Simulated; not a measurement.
# PbSe: the cost of one run

Computed with an electronic-structure code (DFT PBE, scalar-relativistic, plane waves, PAW, unless a step's input says otherwise).

1 further run of the same task is left out (set aside as unsound or not needed).

### 1 The structure to begin with

Symmetry: P3m1, No. 156, trigonal system. The conventional cell has a = 4.087 Å, b = 4.087 Å, c = 26.410 Å, α = 90.00°, β = 90.00°, γ = 120.00°. Pb (site symmetry 3m) is surrounded by 3 Se at 2.82 Å. Around Se (site symmetry 3m) lie 3 Pb at 2.82 Å.

Coordinates:

```
CELL_PARAMETERS angstrom
4.08745 0.00000 0.00000
-2.04372 3.53984 0.00000
0.00000 0.00000 26.41022
ATOMIC_POSITIONS crystal
Pb 0.00000 0.00000 0.27365
Se 0.66667 0.33333 0.33218
```

It is the end of an earlier relaxation with the same method, from a generated guess; it needn't be the stable form of this composition. At a tolerance of 0.02 Å it has layer group p3m1 (No. 69); it has 7.23 Å²/atom, an uncorrected energy of -0.34 eV/atom over the elements.

It is a sheet, periodic along a and b, with vacuum along c; volumes and pressures of the box carry no meaning, and space groups named for it are those of the box.

### 2 Bands, states and charges

File input.yaml:

```yaml
crystal:
  lattice:
    - [4.0874497989, -3.82e-07, 0.0]
    - [-2.0437245687, 3.5398355535, 0.0]
    - [0.0, 0.0, 26.410224]
  atoms:
    - { symbol: Pb, position: [0.0, 0.0, 0.2736477807] }
    - { symbol: Se, position: [0.6666666667, 0.3333333333, 0.3321782055] }
  periodic: [true, true, false]
basis:
  ecutwfc: 420
kpoints:
  mp_grid: { grid: [12, 12, 1] }
  band_path:
    path:
      - [0.0, 0.0, 0.0]
      - [0.5, 0.0, 0.0]
      - [0.33333333, 0.33333333, 0.0]
      - [0.0, 0.0, 0.0]
    npoints: 14
hamiltonian:
  xc: pbe
scf:
  occupations: { method: gaussian, width: 0.02 }
  n_extra_bands: 6
output:
  forces: true
  stress: true
  eigenvalues: true
  populations: true
  dos: { projected: true, de: 0.02, nscf_kmesh: { grid: [18, 18, 1] } }
  bader: true
  write_density: true
  write_potential: true
  elf: true
  volumetric_format: npy
```

Launch:

```sh
$ dft run input.yaml --threads 1 --pin off --max-ram 2048MiB --backend cpu --events-out ev --progress --plain --runs-dir out
```

**Question.** How long does this run take on 1 thread of Intel Xeon Platinum 8488C (Sapphire Rapids), shared host, and how much memory does it need?

About 43 s, with a peak of 0.67 GiB.
